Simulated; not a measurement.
# KLiW6: a trial structure relaxed, part 2 of 2

Aim: relax KLiW6 from this start, ZrTiF6 type (Fm-3m, No. 225), and see where it ends.

DFT PBE, scalar-relativistic, plane waves, PAW. The steps go on from the part before.

**4. Relaxing cell and atoms**

File input.yaml:

```yaml
crystal:
  lattice:
    - [0.0, 4.3957535718, 4.3957535718]
    - [4.3957535718, 0.0, 4.3957535718]
    - [4.3957535718, 4.3957535718, 0.0]
  atoms:
    - { symbol: K, position: [0.0, 0.0, 0.0] }
    - { symbol: Li, position: [0.5, 0.5, 0.5] }
    - { symbol: W, position: [0.2716356554, 0.2716356554, 0.7283643446] }
    - { symbol: W, position: [0.7283643446, 0.7283643446, 0.2716356554] }
    - { symbol: W, position: [0.7283643446, 0.2716356554, 0.2716356554] }
    - { symbol: W, position: [0.2716356554, 0.7283643446, 0.7283643446] }
    - { symbol: W, position: [0.2716356554, 0.7283643446, 0.2716356554] }
    - { symbol: W, position: [0.7283643446, 0.2716356554, 0.7283643446] }
basis:
  ecutwfc: 420
kpoints:
  mp_grid: { grid: [8, 8, 8] }
hamiltonian:
  xc: pbe
scf:
  occupations: { method: gaussian, width: 0.1 }
output:
  forces: true
  stress: true
  eigenvalues: true
relax:
  adjacent_minimum: "off"
  f_tol: 0.01
  max_steps: 80
  cell: { stress_tol: 0.05 }
```

Started as:

```console
dft run input.yaml --threads 1 --pin off --max-ram 2560MiB --backend cpu --events-out ev --progress --plain --runs-dir out
```

Output:

```text
Warning: RAYON_NUM_THREADS=1 ignored (pool sized by the plan → 1); use --threads N
Engine: dft, x86_64-unknown-linux-gnu
Pseudopotentials: kind: paw
Pseudopotential: K, paw, valence charge 9, recommended cutoff 420 eV (normal), K.paw
Pseudopotential: Li, paw, valence charge 3, recommended cutoff 420 eV (normal), Li.paw
Pseudopotential: W, paw, valence charge 14, recommended cutoff 420 eV (normal), W.paw
Functional definition: PBE
  parameter kappa = 0.804
  parameter beta = 0.06672455060314922
  exchange = pbe_x(kappa = kappa, mu = beta*pi^2/3)
  correlation = pbe_c(beta = beta)
Crystal: 8 atoms, lattice volume = 169.875 Å³
Basis set: ecut = 420 eV, 3287 PW (Γ), exchange–correlation on 90×90×90 points (8 copies of the dense FFT grid, shifted against one another)
Bands: 58, of which v1, the nominal top of the filled ones, is band 48 counted from 1 (47 counted from 0)
Symmetry: 48 space group operations
Space group: Fm-3m (ITA 225), of the structure as read, at distance tolerance 5.5e-5 Å
k-points: 29 of 512
Non-local potential: K, projectors of the file, l = 0: 3, l = 1: 2, l = 2: 2
Non-local potential: Li, projectors of the file, l = 0: 3, l = 1: 2, l = 2: 1
Non-local potential: W, projectors of the file, l = 0: 3, l = 1: 2, l = 2: 2, l = 3: 1
PAW form: soft (Blöchl's): semilocal exchange-correlation on the pseudo side does not see the compensation charge
PAW one-centre angular grid: K, 110 points (default); XC on 64 Gauss nodes
PAW one-centre angular grid: Li, 110 points (default); XC on 64 Gauss nodes
PAW one-centre angular grid: W, 590 points (default); XC on 64 Gauss nodes
Initial density: superposition of atomic densities (neutral atoms: chi_scale 0, normalization atom), corrected by the library's trained network
Initial wavefunctions: pseudopotential atomic-orbital guess
Functional: x = pbe(κ = 0.804, μ = 0.2195149727645171), c = pbe(β = 0.06672455060314922)
SCF iter   1: F=—  HF=-64021.649651 eV  |F-HF|=—  |Δ(HF+E_count)|=         —  Δρ=2.45e-2  dr2=1.40e0  ethr=1.77e-3  ⟨swp⟩=6.9  Hψ=6561  notcnv=0
preconditioner: auto → LDOS  [metal: Δε(μ)=0.024 eV  Ē_g=5.118 eV  σ=0.100 eV  W_gap=0.13  n_scr=58 (ndim 8)  ℏωp=18.9 eV  f_vac=0.034  D(μ)=10.33/eV (n_scr^D=112)  β→1.0]
SCF iter   2: F=—  HF=-64021.494896 eV  |F-HF|=—  |Δ(HF+E_count)|=   1.55e-1  Δρ=1.12e-2  dr2=2.82e-1  ethr=1.46e-3  ⟨swp⟩=2.7  Hψ=2862  notcnv=0  defer=78
SCF iter   3: F=—  HF=-64021.417829 eV  |F-HF|=—  |Δ(HF+E_count)|=   7.71e-2  Δρ=3.84e-3  dr2=5.02e-2  ethr=2.93e-4  ⟨swp⟩=2.2  Hψ=2886  notcnv=0  defer=78
SCF iter   4: F=—  HF=-64021.411630 eV  |F-HF|=—  |Δ(HF+E_count)|=   6.20e-3  Δρ=1.23e-3  dr2=6.69e-3  ethr=5.23e-5  ⟨swp⟩=2.0  Hψ=2098  notcnv=0  defer=78
SCF iter   5: F=—  HF=-64021.410841 eV  |F-HF|=—  |Δ(HF+E_count)|=   7.89e-4  Δρ=2.87e-4  dr2=1.52e-4  ethr=6.97e-6  ⟨swp⟩=2.0  Hψ=2163  notcnv=0  defer=78
SCF iter   6: F=—  HF=-64021.410804 eV  |F-HF|=—  |Δ(HF+E_count)|=   3.67e-5  Δρ=4.15e-5  dr2=5.32e-6  ethr=1.58e-7  ⟨swp⟩=2.0  Hψ=2384  notcnv=0  defer=78
SCF iter   7: F=—  HF=-64021.410996 eV  |F-HF|=—  |Δ(HF+E_count)|=   1.91e-4  Δρ=1.05e-5  dr2=2.15e-7  ethr=5.54e-9  ⟨swp⟩=2.0  Hψ=2317  notcnv=0  defer=78
SCF iter   8: F=-64021.410996 eV  HF=-64021.410996 eV  |F-HF|=2.82e-9  |Δ(HF+E_count)|=   5.97e-9  Δρ=1.99e-6  dr2=2.67e-9  ethr=1.04e-10  ⟨swp⟩=11.8  Hψ=7592  notcnv=0
SCF 1 converged in 8 iterations: F = -64021.410996 eV  dr2 = 2.67e-9
relax step   1: F+E_penalty+E_count = -64021.41099588 eV  Δ(F+E_penalty+E_count) = +0.000e0 eV  max|allowed force component| = 1.372e-1 eV/Å  Δτ_max = 0.0000 Å  P = -0.049 GPa  Ω = 169.875 Å³  (8 SCF iters, dr2 threshold 1.00e-7 eV, accepted)
Crystal: 8 atoms, lattice volume = 169.433 Å³
Initial density: handed on by an earlier stage of this run
Initial wavefunctions: those handed on with the density
iter 1 solved again at ethr=4.12e-6 eV; its pass at ethr=3.10e-3 eV (dr2=3.96e-3 eV) is discarded
SCF iter   1: F=—  HF=-64021.414731 eV  |F-HF|=—  |Δ(HF+E_count)|=         —  Δρ=8.88e-4  dr2=4.00e-3  ethr=4.12e-6  ⟨swp⟩=2.0  Hψ=5972  notcnv=0
preconditioner: auto → LDOS  [metal: Δε(μ)=0.008 eV  Ē_g=5.070 eV  σ=0.100 eV  W_gap=0.05  n_scr=58 (ndim 8)  ℏωp=18.9 eV  f_vac=0.027  D(μ)=10.32/eV (n_scr^D=112)  β→1.0]
SCF iter   2: F=—  HF=-64021.414097 eV  |F-HF|=—  |Δ(HF+E_count)|=   6.35e-4  Δρ=4.64e-4  dr2=3.03e-4  ethr=4.12e-6  ⟨swp⟩=2.0  Hψ=2227  notcnv=0
SCF iter   3: F=—  HF=-64021.414238 eV  |F-HF|=—  |Δ(HF+E_count)|=   1.42e-4  Δρ=1.70e-4  dr2=1.23e-4  ethr=3.16e-7  ⟨swp⟩=2.1  Hψ=2649  notcnv=0
SCF iter   4: F=—  HF=-64021.414221 eV  |F-HF|=—  |Δ(HF+E_count)|=   1.73e-5  Δρ=7.04e-5  dr2=2.18e-5  ethr=1.29e-7  ⟨swp⟩=2.4  Hψ=2463  notcnv=0
SCF iter   5: F=—  HF=-64021.414217 eV  |F-HF|=—  |Δ(HF+E_count)|=   3.71e-6  Δρ=1.45e-5  dr2=1.05e-6  ethr=2.27e-8  ⟨swp⟩=2.0  Hψ=2194  notcnv=0
SCF iter   6: F=-64021.414217 eV  HF=-64021.414217 eV  |F-HF|=1.42e-8  |Δ(HF+E_count)|=   1.50e-7  Δρ=2.75e-6  dr2=2.10e-8  ethr=8.33e-10  ⟨swp⟩=6.9  Hψ=6252  notcnv=0
the search or the solves at the SCF's close seem to have found levels that the self-consistency loop had missed (the run counts 1). By its estimate they hold under 1e-12 electrons; where the run keeps them, the occupations were computed again with them
SCF 2 converged in 6 iterations: F = -64021.414217 eV  dr2 = 2.10e-8
relax step   2: F+E_penalty+E_count = -64021.41421719 eV  Δ(F+E_penalty+E_count) = -3.221e-3 eV  max|allowed force component| = 6.959e-2 eV/Å  Δτ_max = 0.0047 Å  P = -0.088 GPa  Ω = 169.433 Å³  energy of the carried Pulay correction = +9.246e-5 eV  (6 SCF iters, dr2 threshold 8.00e-7 eV, accepted)
Crystal: 8 atoms, lattice volume = 168.473 Å³
iter 1 solved again at ethr=6.30e-6 eV; its pass at ethr=3.10e-3 eV (dr2=6.05e-3 eV) is discarded
SCF iter   1: F=—  HF=-64021.416673 eV  |F-HF|=—  |Δ(HF+E_count)|=         —  Δρ=1.15e-3  dr2=6.27e-3  ethr=6.30e-6  ⟨swp⟩=2.0  Hψ=6388  notcnv=0
preconditioner: auto → LDOS  [metal: Δε(μ)=0.013 eV  Ē_g=5.085 eV  σ=0.100 eV  W_gap=0.07  n_scr=58 (ndim 8)  ℏωp=19.0 eV  f_vac=0.026  D(μ)=10.43/eV (n_scr^D=112)  β→1.0]
SCF iter   2: F=—  HF=-64021.415634 eV  |F-HF|=—  |Δ(HF+E_count)|=   1.04e-3  Δρ=6.21e-4  dr2=5.05e-4  ethr=6.30e-6  ⟨swp⟩=2.0  Hψ=2226  notcnv=0
SCF iter   3: F=—  HF=-64021.415588 eV  |F-HF|=—  |Δ(HF+E_count)|=   4.56e-5  Δρ=2.23e-4  dr2=1.98e-4  ethr=5.26e-7  ⟨swp⟩=2.3  Hψ=2877  notcnv=0
SCF iter   4: F=—  HF=-64021.415733 eV  |F-HF|=—  |Δ(HF+E_count)|=   1.45e-4  Δρ=9.90e-5  dr2=3.59e-5  ethr=2.06e-7  ⟨swp⟩=2.3  Hψ=2463  notcnv=0
SCF iter   5: F=—  HF=-64021.415726 eV  |F-HF|=—  |Δ(HF+E_count)|=   6.88e-6  Δρ=2.08e-5  dr2=1.98e-6  ethr=3.74e-8  ⟨swp⟩=2.0  Hψ=2131  notcnv=0
SCF iter   6: F=-64021.415726 eV  HF=-64021.415726 eV  |F-HF|=2.09e-8  |Δ(HF+E_count)|=   3.09e-7  Δρ=3.76e-6  dr2=3.49e-8  ethr=3.15e-10  ⟨swp⟩=8.1  Hψ=6973  notcnv=0
SCF 3 converged in 6 iterations: F = -64021.415726 eV  dr2 = 3.49e-8
relax step   3: F+E_penalty+E_count = -64021.41572577 eV  Δ(F+E_penalty+E_count) = -1.509e-3 eV  max|allowed force component| = 9.465e-3 eV/Å  Δτ_max = 0.0060 Å  P = +0.136 GPa  Ω = 168.473 Å³  energy of the carried Pulay correction = +2.942e-4 eV  (6 SCF iters, dr2 threshold 3.03e-7 eV, accepted)
Crystal: 8 atoms, lattice volume = 168.793 Å³
iter 1 solved again at ethr=1.47e-7 eV; its pass at ethr=3.10e-3 eV (dr2=1.42e-4 eV) is discarded
SCF iter   1: F=—  HF=-64021.415579 eV  |F-HF|=—  |Δ(HF+E_count)|=         —  Δρ=1.63e-4  dr2=1.31e-4  ethr=1.47e-7  ⟨swp⟩=2.0  Hψ=6973  notcnv=0
preconditioner: auto → LDOS  [metal: Δε(μ)=0.001 eV  Ē_g=5.069 eV  σ=0.100 eV  W_gap=0.01  n_scr=58 (ndim 8)  ℏωp=19.0 eV  f_vac=0.027  D(μ)=10.46/eV (n_scr^D=112)  β→1.0]
SCF iter   2: F=—  HF=-64021.415555 eV  |F-HF|=—  |Δ(HF+E_count)|=   2.40e-5  Δρ=8.68e-5  dr2=8.10e-6  ethr=1.37e-7  ⟨swp⟩=2.0  Hψ=2234  notcnv=0
SCF iter   3: F=—  HF=-64021.415727 eV  |F-HF|=—  |Δ(HF+E_count)|=   1.72e-4  Δρ=2.38e-5  dr2=2.01e-6  ethr=8.44e-9  ⟨swp⟩=2.0  Hψ=3023  notcnv=0
SCF iter   4: F=—  HF=-64021.415727 eV  |F-HF|=—  |Δ(HF+E_count)|=   3.79e-7  Δρ=1.01e-5  dr2=2.92e-7  ethr=2.10e-9  ⟨swp⟩=2.3  Hψ=2762  notcnv=0
SCF iter   5: F=-64021.415727 eV  HF=-64021.415727 eV  |F-HF|=1.68e-8  |Δ(HF+E_count)|=   8.76e-8  Δρ=2.59e-6  dr2=2.24e-8  ethr=4.79e-11  ⟨swp⟩=5.7  Hψ=5965  notcnv=0
SCF 4 converged in 5 iterations: F = -64021.415727 eV  dr2 = 2.24e-8
relax step   4: F+E_penalty+E_count = -64021.41572689 eV  Δ(F+E_penalty+E_count) = -1.120e-6 eV  max|allowed force component| = 1.049e-2 eV/Å  Δτ_max = 0.0001 Å  P = -0.067 GPa  Ω = 168.793 Å³  energy of the carried Pulay correction = +2.268e-4 eV  (5 SCF iters, dr2 threshold 4.60e-8 eV, accepted)
Crystal: 8 atoms, lattice volume = 168.715 Å³
iter 1 solved again at ethr=3.42e-8 eV; its pass at ethr=3.10e-3 eV (dr2=3.28e-5 eV) is discarded
SCF iter   1: F=—  HF=-64021.415580 eV  |F-HF|=—  |Δ(HF+E_count)|=         —  Δρ=7.24e-5  dr2=3.21e-5  ethr=3.42e-8  ⟨swp⟩=2.4  Hψ=6767  notcnv=0
preconditioner: auto → LDOS  [metal: Δε(μ)=0.001 eV  Ē_g=5.072 eV  σ=0.100 eV  W_gap=0.00  n_scr=58 (ndim 8)  ℏωp=19.0 eV  f_vac=0.027  D(μ)=10.44/eV (n_scr^D=112)  β→1.0]
SCF iter   2: F=—  HF=-64021.415584 eV  |F-HF|=—  |Δ(HF+E_count)|=   4.18e-6  Δρ=3.32e-5  dr2=1.58e-6  ethr=3.34e-8  ⟨swp⟩=2.0  Hψ=2230  notcnv=0
SCF iter   3: F=—  HF=-64021.415768 eV  |F-HF|=—  |Δ(HF+E_count)|=   1.84e-4  Δρ=1.25e-5  dr2=7.64e-7  ethr=1.64e-9  ⟨swp⟩=2.0  Hψ=2876  notcnv=0
SCF iter   4: F=—  HF=-64021.415768 eV  |F-HF|=—  |Δ(HF+E_count)|=   1.37e-7  Δρ=4.43e-6  dr2=1.24e-7  ethr=7.95e-10  ⟨swp⟩=2.6  Hψ=2682  notcnv=0
SCF iter   5: F=-64021.415768 eV  HF=-64021.415768 eV  |F-HF|=5.05e-9  |Δ(HF+E_count)|=   2.32e-8  Δρ=9.49e-7  dr2=5.84e-9  ethr=1.16e-11  ⟨swp⟩=3.7  Hψ=6393  notcnv=0
SCF 5 converged in 5 iterations: F = -64021.415768 eV  dr2 = 5.84e-9
relax step   5: F+E_penalty+E_count = -64021.41576784 eV  Δ(F+E_penalty+E_count) = -4.095e-5 eV  max|allowed force component| = 1.253e-4 eV/Å  Δτ_max = 0.0003 Å  P = -0.001 GPa  Ω = 168.715 Å³  energy of the carried Pulay correction = +2.432e-4 eV  (5 SCF iters, dr2 threshold 1.11e-8 eV, accepted)
Initial wavefunctions: pseudopotential atomic-orbital guess (no wavefunctions were taken with the density)
iter 1 solved again at ethr=1.69e-6 eV; its pass at ethr=3.10e-3 eV (dr2=1.62e-3 eV) is discarded
SCF iter   1: F=—  HF=-64021.415334 eV  |F-HF|=—  |Δ(HF+E_count)|=         —  Δρ=1.37e-5  dr2=6.55e-8  ethr=1.69e-6  ⟨swp⟩=3.3  Hψ=10314  notcnv=0
eigensolver tolerance schedule: the retry pair's looser diagonalisation over-reported the residual by 24796.35 of it (diagonalisation noise at an unbounded share of the residual, at the tolerance the schedule requests for it); recorded, not acted on — ethr = c·dr2/N_el stays at c = 1.0e-1
SCF iter   2: F=—  HF=-64021.415518 eV  |F-HF|=—  |Δ(HF+E_count)|=   1.84e-4  Δρ=2.27e-6  dr2=8.17e-9  ethr=6.82e-11  ⟨swp⟩=4.2  Hψ=4585  notcnv=0
SCF iter   3: F=—  HF=-64021.415518 eV  |F-HF|=—  |Δ(HF+E_count)|=   2.03e-9  Δρ=4.79e-7  dr2=7.85e-10  ethr=8.51e-12  ⟨swp⟩=2.2  Hψ=2940  notcnv=0
SCF iter   4: F=—  HF=-64021.415518 eV  |F-HF|=—  |Δ(HF+E_count)|=  1.53e-10  Δρ=2.19e-7  dr2=1.24e-10  ethr=1.00e-12  ⟨swp⟩=2.0  Hψ=2325  notcnv=0
SCF iter   5: F=-64021.415518 eV  HF=-64021.415518 eV  |F-HF|=4.37e-11  |Δ(HF+E_count)|=  7.28e-12  Δρ=7.58e-8  dr2=1.28e-11  ethr=1.00e-12  ⟨swp⟩=6.9  Hψ=5937  notcnv=0
SCF 6 converged in 5 iterations: F = -64021.415518 eV  dr2 = 1.28e-11
relax step   6: F+E_penalty+E_count = -64021.41551786 eV  Δ(F+E_penalty+E_count) = +2.500e-4 eV  max|allowed force component| = 8.350e-5 eV/Å  Δτ_max = 0.0000 Å  P = -0.000 GPa  Ω = 168.715 Å³  stress off target by 4.28e-4 GPa  SCF on the basis re-selected at this cell (its energy is not comparable with the rows above)  (5 SCF iters)
basis re-selected at this cell: Δ(F+E_penalty+E_count) = +2.500e-4 eV, ΔP = +0.000 GPa vs the last step (what re-selecting the basis moved, of the pressure what is left beyond the Pulay correction that the steps carried, after the strain that the cell walked since its last selection, with what the two solves' SCF thresholds leave and, on support functions, any second-order correction that the steps lacked; it is no measure of the basis error at this ecutwfc). This SCF's stress stands 4.28e-4 GPa from its target on what of the cell is left free (relax.cell.stress_tol is 5.00e-2 GPa) and its largest allowed force component is 8.35e-5 eV/Å (relax.f_tol is 1.00e-2 eV/Å): within both
SCF converged after 5 iterations
Free energy (F): -64021.415518 eV
Harris-Foulkes:  -64021.415518 eV  (|F-HF|=4.37e-11)
Internal energy: -64021.363317 eV  (E = F + TS)
E sigma→0 (E₀):  -64021.389417 eV
Entropy (-TS):   -0.052201 eV (-6.525 meV/atom)
Fermi energy:    12.617739 eV
--- Per-component energies (eV) ---
  E_band       = -1369.697524
  E_kinetic    = 2972.156795
  E_local      = -7664.915726  (includes V_loc(G=0)·N_el)
  E_nonlocal   = 7.387809
  E_hartree    = 2852.577038
  E_xc         = -1732.354796
  E_vxc        = -1592.279946  (∫ρ·V_xc dr)
  E_paw        = -52182.913944  (= ΣΔE_a)
  E_vpaw       = -797.200114  (= ΣTr[D̂ρ^β])
  E_aug_tail   = -0.000353  (compensation charges beyond the density's cutoff)
  E_ewald      = -8273.300140
  E_smearing   = -0.052201  (= −TS)
  E_closure    = -0.000000  (closes the sum)
  Σ components = -64021.415518   (vs F -64021.415518, Δ=0.00e0)
--- Forces (eV/Å), atoms counted from 1 ---
  atom   1  K     -0.00000000     0.00000000     0.00000000
  atom   2  Li     0.00000000    -0.00000000     0.00000000
  atom   3  W     -0.00000000    -0.00000000     0.00008350
  atom   4  W      0.00000000    -0.00000000    -0.00008350
  atom   5  W      0.00008350    -0.00000000    -0.00000000
  atom   6  W     -0.00008350     0.00000000    -0.00000000
  atom   7  W     -0.00000000     0.00008350    -0.00000000
  atom   8  W      0.00000000    -0.00008350     0.00000000
  max |Σ_I F_I| component: 1.39e-17 eV/Å
--- Stress (GPa, compression-positive) ---
       -0.000428       0.000000       0.000000
        0.000000      -0.000428       0.000000
        0.000000       0.000000      -0.000428
  P = ⅓ Tr σ = -0.0004 GPa (-0.004 kbar)
--- Band table (eV; the first three rows and the last of 29) ---
  k-point 0: bands = ["-61.2691", "-61.2267", "-61.2267", "-61.2267", "-61.2072", "-61.2072", "-33.1977", "-25.9388", "-25.8150", "-25.8150", "-25.8150", "-25.6088", "-25.6088", "-25.6088", "-25.4299", "-25.4299", "-25.3766", "-25.3766", "-25.3766", "-25.2951", "-25.2951", "-25.2951", "-25.2224", "-25.2224", "-25.2224", "-18.8313", "-3.1748", "-3.1748", "-3.1748", "6.8968", "9.0542", "9.0542", "9.0542", "9.2122", "9.2122", "9.2122", "10.0007", "10.2307", "10.2307", "10.6673", "11.9391", "11.9391", "11.9391", "12.8941", "12.8941", "13.0987", "13.0987", "13.0987", "13.2863", "13.2863", "13.2863", "14.3993", "14.3993", "14.3993", "14.7181", "14.7181", "15.9308", "15.9308"]
  k-point 1: bands = ["-61.2686", "-61.2273", "-61.2264", "-61.2264", "-61.2074", "-61.2074", "-33.1975", "-25.9397", "-25.8066", "-25.8055", "-25.8055", "-25.6055", "-25.6046", "-25.6046", "-25.4363", "-25.4363", "-25.3796", "-25.3796", "-25.3736", "-25.3079", "-25.2963", "-25.2963", "-25.2266", "-25.2266", "-25.2256", "-18.8295", "-3.1763", "-3.1676", "-3.1676", "7.0123", "8.9077", "9.0186", "9.0186", "9.3376", "9.3376", "9.3670", "10.0685", "10.2942", "10.2942", "10.7288", "11.8864", "11.8864", "12.0390", "12.5355", "12.5355", "12.6910", "13.0737", "13.0737", "13.3827", "13.5942", "13.5942", "14.1070", "14.1622", "14.1622", "14.7571", "14.7571", "15.4080", "15.4080"]
  k-point 2: bands = ["-61.2672", "-61.2287", "-61.2258", "-61.2258", "-61.2081", "-61.2081", "-33.1970", "-25.9420", "-25.7849", "-25.7803", "-25.7803", "-25.5958", "-25.5940", "-25.5940", "-25.4539", "-25.4539", "-25.3881", "-25.3881", "-25.3657", "-25.3417", "-25.2986", "-25.2986", "-25.2363", "-25.2363", "-25.2337", "-18.8251", "-3.1800", "-3.1502", "-3.1502", "7.3357", "8.7306", "8.9749", "8.9749", "9.5709", "9.6404", "9.6404", "10.2429", "10.4728", "10.4728", "10.8793", "11.7375", "11.7375", "12.0369", "12.2351", "12.2351", "12.3281", "12.5856", "12.5856", "13.1757", "13.3952", "13.8621", "13.8621", "14.0536", "14.0536", "14.6334", "14.6334", "14.8608", "14.8608"]
  k-point 28: bands = ["-61.2636", "-61.2273", "-61.2268", "-61.2268", "-61.2107", "-61.2085", "-33.1960", "-25.8509", "-25.7610", "-25.7610", "-25.7120", "-25.5809", "-25.5809", "-25.5748", "-25.5449", "-25.4758", "-25.3894", "-25.3894", "-25.3747", "-25.3447", "-25.3447", "-25.3228", "-25.2832", "-25.2497", "-25.2497", "-18.8097", "-3.1446", "-3.1445", "-3.1445", "8.6819", "8.7878", "9.1135", "9.1135", "10.0250", "10.0250", "10.3012", "10.6711", "10.7714", "10.7714", "10.8021", "10.9214", "11.5093", "11.5093", "11.8302", "11.9187", "11.9667", "11.9667", "12.2434", "12.3633", "12.9886", "13.0138", "13.8318", "13.8318", "13.9668", "14.0294", "14.4377", "14.5446", "14.5446"]
--- Relaxed structure (5 steps of the walk, 5 accepted, 1 SCFs on fresh bases) ---
  F+E_penalty+E_count = -64021.41551786 eV   max|allowed force component| = 8.350e-5 eV/Å   (the final SCF, on the basis selected at the relaxed cell)
  cell:  # Å, volume = 168.7155 Å³
    - [6.671915650959924e-34, 4.38572728719191, 4.38572728719191]
    - [4.38572728719191, -3.261850542472043e-33, 4.38572728719191]
    - [4.38572728719191, 4.38572728719191, -2.7443355308423595e-33]
  atoms:
    - { symbol: K, position: [4.8558750899377e-20, -4.9329524723176593e-20, 4.9714911635076714e-20] }
    - { symbol: Li, position: [0.5, 0.5, 0.5] }
    - { symbol: W, position: [0.27044600139428, 0.27044600139428, 0.72955399860572] }
    - { symbol: W, position: [0.72955399860572, 0.72955399860572, 0.27044600139428] }
    - { symbol: W, position: [0.72955399860572, 0.27044600139428, 0.27044600139428] }
    - { symbol: W, position: [0.27044600139428, 0.72955399860572, 0.72955399860572] }
    - { symbol: W, position: [0.27044600139428, 0.72955399860572, 0.27044600139428] }
    - { symbol: W, position: [0.72955399860572, 0.27044600139428, 0.72955399860572] }
```

It took 3.8 min on 1 thread of AMD EPYC, shared host; peak memory 0.61 GiB.

The steps of the relaxation:

```
step  energy from step 1 (eV/cell)  largest force component (eV/Å)  pressure (GPa)  volume (Å³)
   1                        0.0000                          0.1372           -0.05       169.88
   2                       -0.0032                          0.0696           -0.09       169.43
   3                       -0.0047                          0.0095            0.14       168.47
   4                       -0.0047                          0.0105           -0.07       168.79
   5                       -0.0048                          0.0001            0.00       168.72
   6                       -0.0045                          0.0001            0.00       168.72
```

Step 1 is the start. Step 6 repeats the geometry before it on a plane-wave basis chosen anew for that cell, so its energy need not be comparable with the rows above.

Lengths and angles in the start's conventional setting:

|  | before | after | change |
| --- | --- | --- | --- |
| a (Å) | 8.792 | 8.771 | -0.2 % |
| b (Å) | 8.792 | 8.771 | -0.2 % |
| c (Å) | 8.792 | 8.771 | -0.2 % |
| volume (Å³/atom) | 21.23 | 21.09 | -0.7 % |
| shortest distance (Å) | 2.008 | 2.014 | +0.3 % |
| space group (0.01 Å) | Fm-3m | Fm-3m | same |

Forces and stress were held to the start's 48 operations: a distortion of lower symmetry was not tested.

**5. Results**

What follows sums up all 2 parts. Changes of volume or cell count from the first structure of part 1.

Formation energies count from the elements, computed with the same settings in runs not shown here.

```
                          quantity                                                                      value
               cell (conventional)  a = 8.771 Å, b = 8.771 Å, c = 8.771 Å, α = 90.00°, β = 90.00°, γ = 90.00°
                       space group                                                            Fm-3m (No. 225)
                            volume                                                              21.09 Å³/atom
                   gap on the mesh                                                               none (metal)
formation energy from the elements                                                             +3.754 eV/atom
```

What this shows: The space group stayed Fm-3m, and from the first guess the volume went from 24.39 to 21.09 Å³/atom. The formation energy of +3.75 eV/atom is positive, so the elements lie lower than this structure; another structure of the compound can lie lower. The runs treat W without spin-orbit coupling.
